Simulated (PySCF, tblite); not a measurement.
# C₃H₁₀BSi−: diradical character, part 2 of 4

tblite 0.8.0 and PySCF 2.14.0. Atoms count from 0. Earlier steps stand in the parts before.

### Step 8. Diradical character: r2SCAN/def2-SVP, geometry of multiplicity 3

Job settings and geometry (Å):

```
{"job": {"kind": "bs", "xc": "r2SCAN", "basis": "def2-SVP", "rks": true, "grid": 2}, "charge": -1, "high_spin_multiplicity": 3}
B     -0.204382    -0.377701     2.343114
Si    -0.021445    -0.072149     0.438219
C     -0.335375     1.722370    -0.203835
C     -1.143109    -1.113310    -0.739711
C      1.746226    -0.447749    -0.216011
H     -1.038709    -0.400858     3.230934
H     -1.367058     2.038265     0.028151
H      0.342571     2.432280     0.299664
H     -0.185376     1.814844    -1.295898
H     -0.994836    -2.191087    -0.557486
H     -0.936958    -0.910472    -1.807377
H     -2.208108    -0.894221    -0.550399
H      2.489508     0.166870     0.319110
H      2.005179    -1.504348    -0.034004
H      1.843046    -0.246856    -1.298396
```

Method: r2SCAN/def2-SVP high-spin, broken-symmetry and restricted single points, gas phase.

The program printed:

```text
high-spin state, multiplicity 3
final grid: 110480 points
cycle   1  E = -434.3083815337  dE = -1.882e-02  |g| = 7.122e-02  |ddm| = 3.915e-01
cycle   2  E = -434.3053984197  dE =  2.983e-03  |g| = 1.007e-01  |ddm| = 2.512e-01
cycle   3  E = -434.3114172646  dE = -6.019e-03  |g| = 5.955e-03  |ddm| = 1.445e-01
cycle   4  E = -434.3114411626  dE = -2.390e-05  |g| = 2.451e-03  |ddm| = 1.557e-02
cycle   5  E = -434.3114460473  dE = -4.885e-06  |g| = 2.840e-04  |ddm| = 5.432e-03
cycle   6  E = -434.3114460999  dE = -5.256e-08  |g| = 2.562e-04  |ddm| = 8.904e-04
cycle   7  E = -434.3114461396  dE = -3.974e-08  |g| = 6.034e-05  |ddm| = 3.770e-04
cycle   8  E = -434.3114461424  dE = -2.823e-09  |g| = 1.564e-05  |ddm| = 1.351e-04
converged SCF energy = -434.3114461424

broken-symmetry state, M_S = 0, start: spins of the second site flipped
final grid: 110480 points
cycle   1  E = -434.3000783269  dE = -4.125e-03  |g| = 1.064e-02  |ddm| = 2.210e-01
cycle   2  E = -434.3001204249  dE = -4.210e-05  |g| = 9.618e-03  |ddm| = 5.576e-02
cycle   3  E = -434.3001987168  dE = -7.829e-05  |g| = 2.920e-03  |ddm| = 2.982e-02
cycle   4  E = -434.3002049333  dE = -6.217e-06  |g| = 1.500e-03  |ddm| = 6.980e-03
cycle   5  E = -434.3002069442  dE = -2.011e-06  |g| = 4.034e-04  |ddm| = 2.904e-03
cycle   6  E = -434.3002076806  dE = -7.365e-07  |g| = 3.191e-04  |ddm| = 2.065e-03
cycle   7  E = -434.3002086449  dE = -9.643e-07  |g| = 3.143e-04  |ddm| = 2.794e-03
cycle   8  E = -434.3002091069  dE = -4.620e-07  |g| = 3.136e-04  |ddm| = 1.319e-03
cycle   9  E = -434.3002074941  dE =  1.613e-06  |g| = 3.112e-04  |ddm| = 4.641e-03
cycle  10  E = -434.3001995058  dE =  7.988e-06  |g| = 2.868e-04  |ddm| = 2.443e-02
cycle  11  E = -434.3001782970  dE =  2.121e-05  |g| = 7.108e-04  |ddm| = 8.910e-02
cycle  12  E = -434.3001720714  dE =  6.226e-06  |g| = 1.416e-03  |ddm| = 3.311e-02
cycle  13  E = -434.3001730668  dE = -9.953e-07  |g| = 1.069e-03  |ddm| = 1.640e-03
cycle  14  E = -434.3001738742  dE = -8.075e-07  |g| = 5.513e-04  |ddm| = 2.756e-03
cycle  15  E = -434.3001721627  dE =  1.711e-06  |g| = 6.055e-04  |ddm| = 1.518e-02
cycle  16  E = -434.3001721609  dE =  1.868e-09  |g| = 5.641e-04  |ddm| = 6.142e-04
cycle  17  E = -434.3001706067  dE =  1.554e-06  |g| = 5.294e-04  |ddm| = 1.785e-02
cycle  18  E = -434.3001687182  dE =  1.889e-06  |g| = 5.329e-04  |ddm| = 2.923e-02
cycle  19  E = -434.3001681337  dE =  5.845e-07  |g| = 2.252e-04  |ddm| = 2.387e-02
cycle  20  E = -434.3001687415  dE = -6.078e-07  |g| = 4.527e-05  |ddm| = 1.708e-02
cycle  21  E = -434.3001685066  dE =  2.349e-07  |g| = 3.556e-05  |ddm| = 6.153e-03
cycle  22  E = -434.3001679908  dE =  5.158e-07  |g| = 1.331e-04  |ddm| = 2.185e-02
cycle  23  E = -434.3001679503  dE =  4.058e-08  |g| = 1.220e-04  |ddm| = 8.165e-03
cycle  24  E = -434.3001679674  dE = -1.717e-08  |g| = 2.018e-05  |ddm| = 9.544e-04
cycle  25  E = -434.3001679673  dE =  1.077e-10  |g| = 1.265e-05  |ddm| = 3.062e-04
converged SCF energy = -434.3001679673

<S^2> high spin = 2.0125, broken symmetry = 1.0063
E(HS) - E(BS) = -2475.27 cm-1
J_noodleman = 2475.27 cm-1
J_unprojected = 1237.64 cm-1
J_yamaguchi = 2460.17 cm-1

restricted closed-shell singlet
final grid: 110480 points
cycle   1  E = -434.2201384795  dE =  4.019e-02  |g| = 2.226e-01  |ddm| = 2.632e+00
cycle   2  E = -434.2215793037  dE = -1.441e-03  |g| = 3.319e-01  |ddm| = 2.777e+00
cycle   3  E = -434.2654717125  dE = -4.389e-02  |g| = 7.861e-02  |ddm| = 8.396e-01
cycle   4  E = -434.2672884517  dE = -1.817e-03  |g| = 5.291e-02  |ddm| = 3.891e-01
cycle   5  E = -434.2680975453  dE = -8.091e-04  |g| = 1.616e-02  |ddm| = 1.537e-01
cycle   6  E = -434.2681341813  dE = -3.664e-05  |g| = 1.136e-02  |ddm| = 1.956e-01
cycle   7  E = -434.2682191310  dE = -8.495e-05  |g| = 3.545e-03  |ddm| = 1.286e-01
cycle   8  E = -434.2682258018  dE = -6.671e-06  |g| = 4.593e-04  |ddm| = 2.554e-02
cycle   9  E = -434.2682258433  dE = -4.150e-08  |g| = 2.306e-04  |ddm| = 1.710e-03
cycle  10  E = -434.2682258697  dE = -2.643e-08  |g| = 4.625e-05  |ddm| = 1.247e-03
cycle  11  E = -434.2682258704  dE = -6.944e-10  |g| = 1.031e-05  |ddm| = 1.176e-04
converged SCF energy = -434.2682258704
```

Run time: 79 s. Hardware: 1 thread of Arm Neoverse V1, shared host; peak memory 0.51 GiB.

Key values:

| quantity | value |
| --- | --- |
| J (Yamaguchi) | 2460 cm⁻¹ |
| low less high spin, projected | 14.2 kcal/mol |
| closed shell less high spin (no spin gap: the broken-symmetry state lies far lower) | 27.1 kcal/mol |

### Step 9. Diradical character: BHandHLYP/def2-SVP, geometry of multiplicity 3

Settings changed since step 8:

```diff
@@ -1,2 +1,2 @@
-{"job": {"kind": "bs", "xc": "r2SCAN", "basis": "def2-SVP", "rks": true, "grid": 2}, "charge": -1, "high_spin_multiplicity": 3}
+{"job": {"kind": "bs", "xc": "BHandHLYP", "basis": "def2-SVP", "rks": true, "grid": 1}, "charge": -1, "high_spin_multiplicity": 3}
 B     -0.204382    -0.377701     2.343114
```

With the program's defaults for keys left out, this is: BHandHLYP/def2-SVP high-spin, broken-symmetry and restricted single points, gas phase.

The program printed:

```text
high-spin state, multiplicity 3
final grid: 51856 points
cycle   1  E = -434.3245161564  dE = -8.627e-03  |g| = 4.334e-02  |ddm| = 2.833e-01
cycle   2  E = -434.3250743147  dE = -5.582e-04  |g| = 3.607e-02  |ddm| = 1.252e-01
cycle   3  E = -434.3258021973  dE = -7.279e-04  |g| = 3.549e-03  |ddm| = 4.320e-02
cycle   4  E = -434.3258212597  dE = -1.906e-05  |g| = 1.696e-03  |ddm| = 1.534e-02
cycle   5  E = -434.3258249761  dE = -3.716e-06  |g| = 4.671e-04  |ddm| = 6.604e-03
cycle   6  E = -434.3258254104  dE = -4.342e-07  |g| = 1.162e-04  |ddm| = 2.197e-03
cycle   7  E = -434.3258254272  dE = -1.687e-08  |g| = 6.025e-05  |ddm| = 3.320e-04
cycle   8  E = -434.3258254310  dE = -3.803e-09  |g| = 1.576e-05  |ddm| = 1.695e-04
converged SCF energy = -434.3258254310

broken-symmetry state, M_S = 0, start: spins of the second site flipped
final grid: 51856 points
cycle   1  E = -434.3144850420  dE = -2.659e-03  |g| = 1.116e-02  |ddm| = 1.420e-01
cycle   2  E = -434.3146367648  dE = -1.517e-04  |g| = 3.904e-03  |ddm| = 4.021e-02
cycle   3  E = -434.3146558942  dE = -1.913e-05  |g| = 2.398e-03  |ddm| = 1.738e-02
cycle   4  E = -434.3146623841  dE = -6.490e-06  |g| = 6.248e-04  |ddm| = 6.430e-03
cycle   5  E = -434.3146632585  dE = -8.744e-07  |g| = 3.466e-04  |ddm| = 2.352e-03
cycle   6  E = -434.3146637627  dE = -5.042e-07  |g| = 1.686e-04  |ddm| = 2.017e-03
cycle   7  E = -434.3146640042  dE = -2.415e-07  |g| = 1.625e-04  |ddm| = 9.892e-04
cycle   8  E = -434.3146642572  dE = -2.530e-07  |g| = 1.630e-04  |ddm| = 1.029e-03
cycle   9  E = -434.3146640099  dE =  2.473e-07  |g| = 1.612e-04  |ddm| = 9.946e-04
cycle  10  E = -434.3146634542  dE =  5.557e-07  |g| = 1.575e-04  |ddm| = 2.285e-03
cycle  11  E = -434.3146603609  dE =  3.093e-06  |g| = 1.270e-04  |ddm| = 1.456e-02
cycle  12  E = -434.3146566543  dE =  3.707e-06  |g| = 8.333e-05  |ddm| = 2.782e-02
cycle  13  E = -434.3146561964  dE =  4.579e-07  |g| = 5.823e-05  |ddm| = 6.723e-03
cycle  14  E = -434.3146558101  dE =  3.863e-07  |g| = 2.528e-05  |ddm| = 1.083e-02
cycle  15  E = -434.3146557780  dE =  3.209e-08  |g| = 1.447e-05  |ddm| = 3.588e-03
cycle  16  E = -434.3146557775  dE =  5.286e-10  |g| = 2.976e-06  |ddm| = 6.073e-04
converged SCF energy = -434.3146557775

<S^2> high spin = 2.0074, broken symmetry = 1.0046
E(HS) - E(BS) = -2451.46 cm-1
J_noodleman = 2451.46 cm-1
J_unprojected = 1225.73 cm-1
J_yamaguchi = 2444.52 cm-1

restricted closed-shell singlet
final grid: 51856 points
cycle   1  E = -434.2926177519  dE = -5.769e-03  |g| = 5.170e-02  |ddm| = 8.607e-01
cycle   2  E = -434.2931964766  dE = -5.787e-04  |g| = 3.445e-02  |ddm| = 2.111e-01
cycle   3  E = -434.2936534623  dE = -4.570e-04  |g| = 6.184e-03  |ddm| = 9.616e-02
cycle   4  E = -434.2936675479  dE = -1.409e-05  |g| = 1.957e-03  |ddm| = 2.056e-02
cycle   5  E = -434.2936694956  dE = -1.948e-06  |g| = 4.680e-04  |ddm| = 1.037e-02
cycle   6  E = -434.2936696391  dE = -1.435e-07  |g| = 7.532e-05  |ddm| = 3.587e-03
cycle   7  E = -434.2936696454  dE = -6.286e-09  |g| = 3.436e-05  |ddm| = 6.127e-04
converged SCF energy = -434.2936696454
```

Wall time 14 s (1 thread of Arm Neoverse V1, shared host); peak memory 0.53 GiB.

From this job:

```
                                                                           quantity          value
                                                                      J (Yamaguchi)      2445 cm⁻¹
                                                      low less high spin, projected  14.0 kcal/mol
closed shell less high spin (no spin gap: the broken-symmetry state lies far lower)  20.2 kcal/mol
```

### Step 10. Diradical character: HF/pcseg-1 in acetonitrile, geometry of multiplicity 3

Settings changed since step 9:

```diff
@@ -1,2 +1,2 @@
-{"job": {"kind": "bs", "xc": "BHandHLYP", "basis": "def2-SVP", "rks": true, "grid": 1}, "charge": -1, "high_spin_multiplicity": 3}
+{"job": {"kind": "bs", "xc": "HF", "basis": "pcseg-1", "rks": true, "grid": 1, "x2c": false, "solvent": "acetonitrile"}, "charge": -1, "high_spin_multiplicity": 3}
 B     -0.204382    -0.377701     2.343114
```

Method: HF/pcseg-1 high-spin, broken-symmetry and restricted single points, IEF-PCM acetonitrile.

The program printed:

```text
high-spin state, multiplicity 3
final grid: 51856 points
cycle   1  E = -432.9315725654  dE =  1.032e-01  |g| = 2.468e-01  |ddm| = 2.498e+00
cycle   2  E = -432.9940990538  dE = -6.253e-02  |g| = 7.818e-02  |ddm| = 4.721e-01
cycle   3  E = -433.0035267145  dE = -9.428e-03  |g| = 2.634e-02  |ddm| = 2.584e-01
cycle   4  E = -433.0046524122  dE = -1.126e-03  |g| = 1.214e-02  |ddm| = 8.515e-02
cycle   5  E = -433.0050437765  dE = -3.914e-04  |g| = 4.653e-03  |ddm| = 7.067e-02
cycle   6  E = -433.0050938062  dE = -5.003e-05  |g| = 2.095e-03  |ddm| = 2.302e-02
cycle   7  E = -433.0051048219  dE = -1.102e-05  |g| = 6.859e-04  |ddm| = 1.176e-02
cycle   8  E = -433.0051061258  dE = -1.304e-06  |g| = 1.828e-04  |ddm| = 4.169e-03
cycle   9  E = -433.0051062130  dE = -8.721e-08  |g| = 7.190e-05  |ddm| = 1.189e-03
cycle  10  E = -433.0051062256  dE = -1.263e-08  |g| = 3.343e-05  |ddm| = 4.432e-04
cycle  11  E = -433.0051062284  dE = -2.831e-09  |g| = 1.112e-05  |ddm| = 2.380e-04
converged SCF energy = -433.0051062284

broken-symmetry state, M_S = 0, start: spins of the second site flipped
final grid: 51856 points
cycle   1  E = -432.9823762993  dE = -4.299e-03  |g| = 1.985e-02  |ddm| = 2.178e-01
cycle   2  E = -432.9831007954  dE = -7.245e-04  |g| = 9.332e-03  |ddm| = 7.311e-02
cycle   3  E = -432.9834831292  dE = -3.823e-04  |g| = 5.313e-03  |ddm| = 4.841e-02
cycle   4  E = -432.9836907623  dE = -2.076e-04  |g| = 2.950e-03  |ddm| = 3.323e-02
cycle   5  E = -432.9837708596  dE = -8.010e-05  |g| = 1.537e-03  |ddm| = 2.381e-02
cycle   6  E = -432.9837932468  dE = -2.239e-05  |g| = 6.937e-04  |ddm| = 1.487e-02
cycle   7  E = -432.9837968318  dE = -3.585e-06  |g| = 3.117e-04  |ddm| = 6.499e-03
cycle   8  E = -432.9837974644  dE = -6.327e-07  |g| = 9.375e-05  |ddm| = 3.586e-03
cycle   9  E = -432.9837975055  dE = -4.108e-08  |g| = 2.854e-05  |ddm| = 6.882e-04
cycle  10  E = -432.9837975076  dE = -2.092e-09  |g| = 1.196e-05  |ddm| = 2.199e-04
converged SCF energy = -432.9837975076

<S^2> high spin = 2.0174, broken symmetry = 0.9609
E(HS) - E(BS) = -4676.72 cm-1
J_noodleman = 4676.72 cm-1
J_unprojected = 2338.36 cm-1
J_yamaguchi = 4426.58 cm-1

restricted closed-shell singlet
final grid: 51856 points
cycle   1  E = -432.9613571520  dE = -6.509e-03  |g| = 3.144e-02  |ddm| = 6.827e-01
cycle   2  E = -432.9620762115  dE = -7.191e-04  |g| = 1.233e-02  |ddm| = 1.801e-01
cycle   3  E = -432.9622492545  dE = -1.730e-04  |g| = 5.848e-03  |ddm| = 9.858e-02
cycle   4  E = -432.9622883052  dE = -3.905e-05  |g| = 1.263e-03  |ddm| = 5.604e-02
cycle   5  E = -432.9622900196  dE = -1.714e-06  |g| = 4.562e-04  |ddm| = 1.049e-02
cycle   6  E = -432.9622904024  dE = -3.828e-07  |g| = 2.423e-04  |ddm| = 4.459e-03
cycle   7  E = -432.9622906519  dE = -2.495e-07  |g| = 2.074e-04  |ddm| = 1.834e-03
cycle   8  E = -432.9622909308  dE = -2.789e-07  |g| = 1.864e-04  |ddm| = 1.659e-03
cycle   9  E = -432.9622914907  dE = -5.599e-07  |g| = 1.383e-04  |ddm| = 3.985e-03
cycle  10  E = -432.9622920523  dE = -5.616e-07  |g| = 4.248e-05  |ddm| = 7.578e-03
cycle  11  E = -432.9622920920  dE = -3.972e-08  |g| = 6.440e-06  |ddm| = 2.460e-03
cycle  12  E = -432.9622920922  dE = -1.729e-10  |g| = 1.865e-06  |ddm| = 1.468e-04
converged SCF energy = -432.9622920922
```

Run time: 8.6 s. Hardware: 1 thread of Arm Neoverse V1, shared host; peak memory 0.58 GiB.

From this job:

```csv
quantity,value
J (Yamaguchi),4427 cm⁻¹
"low less high spin, projected",25.5 kcal/mol
closed shell less high spin (no spin gap: the broken-symmetry state lies far lower),26.9 kcal/mol
```

### Step 11. Diradical character: CASSCF and SC-NEVPT2/def2-SVP (2,2), geometry of multiplicity 3

Settings changed since step 10:

```diff
@@ -1,2 +1,2 @@
-{"job": {"kind": "bs", "xc": "HF", "basis": "pcseg-1", "rks": true, "grid": 1, "x2c": false, "solvent": "acetonitrile"}, "charge": -1, "high_spin_multiplicity": 3}
+{"job": {"kind": "cas", "basis": "def2-SVP", "active": "natural", "max": 8, "xc": "PBE"}, "charge": -1, "high_spin_multiplicity": 3}
 B     -0.204382    -0.377701     2.343114
```

Level: CASSCF and SC-NEVPT2/def2-SVP spin states, gas phase.

The program printed:

```text
start orbitals: natural orbitals of the high-spin PBE determinant (converged)
active space: 2 electrons in 2 orbitals, 23 closed; orbitals optimised for multiplicities 3 1
macro   0  E = -432.7293816007  dE =  0.000e+00  |g| = 8.227e-01
macro   1  E = -432.7619056005  dE = -3.252e-02  |g| = 1.433e-01
macro   2  E = -432.7642664829  dE = -2.361e-03  |g| = 6.523e-02
macro   3  E = -432.7644831396  dE = -2.167e-04  |g| = 1.297e-02
macro   4  E = -432.7645120022  dE = -2.886e-05  |g| = 5.022e-03
macro   5  E = -432.7645188976  dE = -6.895e-06  |g| = 2.782e-03
macro   6  E = -432.7645201180  dE = -1.220e-06  |g| = 9.510e-04
macro   7  E = -432.7645203248  dE = -2.068e-07  |g| = 2.868e-04
macro   8  E = -432.7645203414  dE = -1.659e-08  |g| = 1.088e-04
CASSCF converged, mean energy = -432.7645203414
2S+1 = 3  root 0  E(CAS) = -432.78264175  E(NEVPT2) = -433.39786736  occupations 1.000 1.000
2S+1 = 1  root 0  E(CAS) = -432.74639893  E(NEVPT2) = -433.36436818  occupations 1.542 0.458
2S+1 = 1  root 1  E(CAS) = -432.73120669  E(NEVPT2) = -433.35946708  occupations 1.023 0.977
2S+1 = 1  root 2  E(CAS) = -432.68517836  E(NEVPT2) = -433.31992016  occupations 1.542 0.458
D(spin-spin) = 0.2288 cm-1, E/D = 0.073
D(spin-orbit) = 0.0037 cm-1, D(total) = 0.2309 cm-1, E/D = 0.075
```

Wall time 17 s (1 thread of Arm Neoverse V1, shared host); peak memory 0.58 GiB.

From this job:

| quantity | value |
| --- | --- |
| J (CASSCF) | 3977 cm⁻¹ |
| J (NEVPT2) | 3676 cm⁻¹ |
| low less high spin (NEVPT2) | 21.0 kcal/mol |
| diradical index y0 | 0.46 |
| zero-field D | 0.231 cm⁻¹ |

### Step 12. Diradical character (C3H10BSi− (quartet)): CASSCF and SC-NEVPT2/def2-SVP, geometry of multiplicity 3

Settings changed since step 11:

```diff
@@ -1,2 +1,2 @@
-{"job": {"kind": "cas", "basis": "def2-SVP", "active": "natural", "max": 8, "xc": "PBE"}, "charge": -1, "high_spin_multiplicity": 3}
+{"job": {"kind": "cas", "basis": "def2-SVP", "active": "magnetic"}, "charge": -1, "high_spin_multiplicity": 4}
 B     -0.204382    -0.377701     2.343114
```

With the program's defaults for keys left out, this is: CASSCF and SC-NEVPT2/def2-SVP spin states, gas phase.

The program printed:

```text
RuntimeError: Electron number 48 and spin 3 are not consistent
Note mol.spin = 2S = Nalpha - Nbeta, not 2S+1
```

Hardware: 1 thread of Arm Neoverse V1, shared host.

Why it failed: Charge and multiplicity don't fit the number of electrons: an even count needs an odd multiplicity, and the reverse. The remedy is to mend the charge or the multiplicity.

### Step 13. Diradical character: CASSCF and SC-NEVPT2/def2-SVP (2,2), geometry of multiplicity 1

Job settings and geometry (Å):

```
{"job": {"kind": "cas", "basis": "def2-SVP", "active": "magnetic"}, "charge": -1, "high_spin_multiplicity": 3}
B     -0.238891    -0.364377     2.328175
Si    -0.031523    -0.068254     0.435939
C     -0.335015     1.724058    -0.221649
C     -1.148620    -1.112016    -0.745708
C      1.739229    -0.453267    -0.206857
H     -0.954360    -0.398996     3.308561
H     -1.370513     2.039623    -0.007248
H      0.334973     2.436792     0.288249
H     -0.168378     1.810587    -1.312024
H     -1.000639    -2.189134    -0.560101
H     -0.937797    -0.911546    -1.813121
H     -2.213942    -0.891525    -0.560754
H      2.480386     0.164626     0.327232
H      1.994120    -1.508779    -0.013904
H      1.842144    -0.261913    -1.290716
```

Level: CASSCF and SC-NEVPT2/def2-SVP spin states, gas phase.

The program printed:

```text
start orbitals: natural orbitals of the high-spin HF determinant (converged)
active space: 2 electrons in 2 orbitals, 23 closed; orbitals optimised for multiplicities 3 1
macro   0  E = -432.7612813030  dE =  0.000e+00  |g| = 7.515e-02
macro   1  E = -432.7626807956  dE = -1.399e-03  |g| = 2.414e-02
macro   2  E = -432.7628666628  dE = -1.859e-04  |g| = 7.476e-03
macro   3  E = -432.7628788893  dE = -1.223e-05  |g| = 3.249e-03
macro   4  E = -432.7628817769  dE = -2.888e-06  |g| = 9.907e-04
macro   5  E = -432.7628820169  dE = -2.400e-07  |g| = 4.183e-04
macro   6  E = -432.7628820921  dE = -7.527e-08  |g| = 1.607e-04
CASSCF converged, mean energy = -432.7628820921
2S+1 = 3  root 0  E(CAS) = -432.78143872  E(NEVPT2) = -433.39731361  occupations 1.000 1.000
2S+1 = 1  root 0  E(CAS) = -432.74432547  E(NEVPT2) = -433.36253813  occupations 1.401 0.599
2S+1 = 1  root 1  E(CAS) = -432.73525267  E(NEVPT2) = -433.36047062  occupations 1.017 0.983
2S+1 = 1  root 2  E(CAS) = -432.69388979  E(NEVPT2) = -433.32540198  occupations 1.402 0.598
D(spin-spin) = 0.2268 cm-1, E/D = 0.049
D(spin-orbit) = 0.0043 cm-1, D(total) = 0.2298 cm-1, E/D = 0.050
```

Run time: 5.9 s. Hardware: 1 thread of Arm Neoverse V1, shared host; peak memory 0.41 GiB.

From this job:

| quantity | value |
| --- | --- |
| J (CASSCF) | 4073 cm⁻¹ |
| J (NEVPT2) | 3816 cm⁻¹ |
| low less high spin (NEVPT2) | 21.8 kcal/mol |
| diradical index y0 | 0.60 |
| zero-field D | 0.230 cm⁻¹ |

### Step 14. Diradical character: CASSCF and SC-NEVPT2/def2-SVP (4,4), geometry of multiplicity 1

Settings changed since step 13:

```diff
@@ -1,2 +1,2 @@
-{"job": {"kind": "cas", "basis": "def2-SVP", "active": "magnetic"}, "charge": -1, "high_spin_multiplicity": 3}
+{"job": {"kind": "cas", "basis": "def2-SVP", "active": "natural", "max": 4, "thr": 0.006, "orbitals": "low"}, "charge": -1, "high_spin_multiplicity": 3}
 B     -0.238891    -0.364377     2.328175
```

With the program's defaults for keys left out, this is: CASSCF and SC-NEVPT2/def2-SVP spin states, gas phase.

The program printed:

```text
start orbitals: natural orbitals of the high-spin HF determinant (converged)
active space: 4 electrons in 4 orbitals, 22 closed; orbitals optimised for multiplicities 1
macro   0  E = -432.7439455722  dE =  0.000e+00  |g| = 1.233e-01
macro   1  E = -432.7475563434  dE = -3.611e-03  |g| = 3.940e-02
macro   2  E = -432.7486621948  dE = -1.106e-03  |g| = 2.075e-02
macro   3  E = -432.7494147358  dE = -7.525e-04  |g| = 2.952e-02
macro   4  E = -432.7500375101  dE = -6.228e-04  |g| = 2.981e-02
macro   5  E = -432.7503740533  dE = -3.365e-04  |g| = 1.541e-02
macro   6  E = -432.7507055872  dE = -3.315e-04  |g| = 1.182e-02
macro   7  E = -432.7509383995  dE = -2.328e-04  |g| = 1.949e-02
macro   8  E = -432.7511371499  dE = -1.988e-04  |g| = 4.411e-02
macro   9  E = -432.7520102413  dE = -8.731e-04  |g| = 1.953e-02
macro  10  E = -432.7525974048  dE = -5.872e-04  |g| = 1.311e-02
macro  11  E = -432.7528257387  dE = -2.283e-04  |g| = 1.575e-02
macro  12  E = -432.7531891170  dE = -3.634e-04  |g| = 1.378e-02
macro  13  E = -432.7533827361  dE = -1.936e-04  |g| = 8.576e-03
macro  14  E = -432.7536829872  dE = -3.003e-04  |g| = 1.255e-02
macro  15  E = -432.7538299032  dE = -1.469e-04  |g| = 1.224e-02
macro  16  E = -432.7540236202  dE = -1.937e-04  |g| = 7.829e-03
macro  17  E = -432.7541031115  dE = -7.949e-05  |g| = 5.679e-03
macro  18  E = -432.7541708149  dE = -6.770e-05  |g| = 7.237e-03
macro  19  E = -432.7542118783  dE = -4.106e-05  |g| = 6.160e-03
macro  20  E = -432.7542535760  dE = -4.170e-05  |g| = 4.293e-03
macro  21  E = -432.7542707967  dE = -1.722e-05  |g| = 3.315e-03
macro  22  E = -432.7542775036  dE = -6.707e-06  |g| = 2.185e-03
macro  23  E = -432.7542797907  dE = -2.287e-06  |g| = 9.359e-04
macro  24  E = -432.7542809098  dE = -1.119e-06  |g| = 5.056e-04
macro  25  E = -432.7542810581  dE = -1.482e-07  |g| = 3.498e-04
macro  26  E = -432.7542811782  dE = -1.201e-07  |g| = 1.596e-04
macro  27  E = -432.7542812192  dE = -4.100e-08  |g| = 1.603e-04
CASSCF converged, mean energy = -432.7542812192
2S+1 = 3  root 0  E(CAS) = -432.78490509  E(NEVPT2) = -433.39183532  occupations 1.990 1.000 0.999 0.011
2S+1 = 3  root 1  E(CAS) = -432.48714069  E(NEVPT2) = -433.15742374  occupations 1.996 1.000 0.999 0.005
2S+1 = 1  root 0  E(CAS) = -432.75428122  E(NEVPT2) = -433.35854093  occupations 1.987 1.640 0.359 0.014
2S+1 = 1  root 1  E(CAS) = -432.73639979  E(NEVPT2) = -433.35448782  occupations 1.992 1.003 0.996 0.009
2S+1 = 1  root 2  E(CAS) = -432.70296676  E(NEVPT2) = -433.32303651  occupations 1.977 1.660 0.356 0.008
D(spin-spin) = 0.2313 cm-1, E/D = 0.069
D(spin-orbit) = 0.0054 cm-1, D(total) = 0.2351 cm-1, E/D = 0.071
```

It took 5.2 s on 1 thread of Arm Neoverse V1, shared host; peak memory 0.41 GiB.

J and the spin gap of this run are not to be taken as properties: the orbitals were optimised for multiplicity 1 alone, so the other state lies too high.

(Continued in part 3 of 4.)
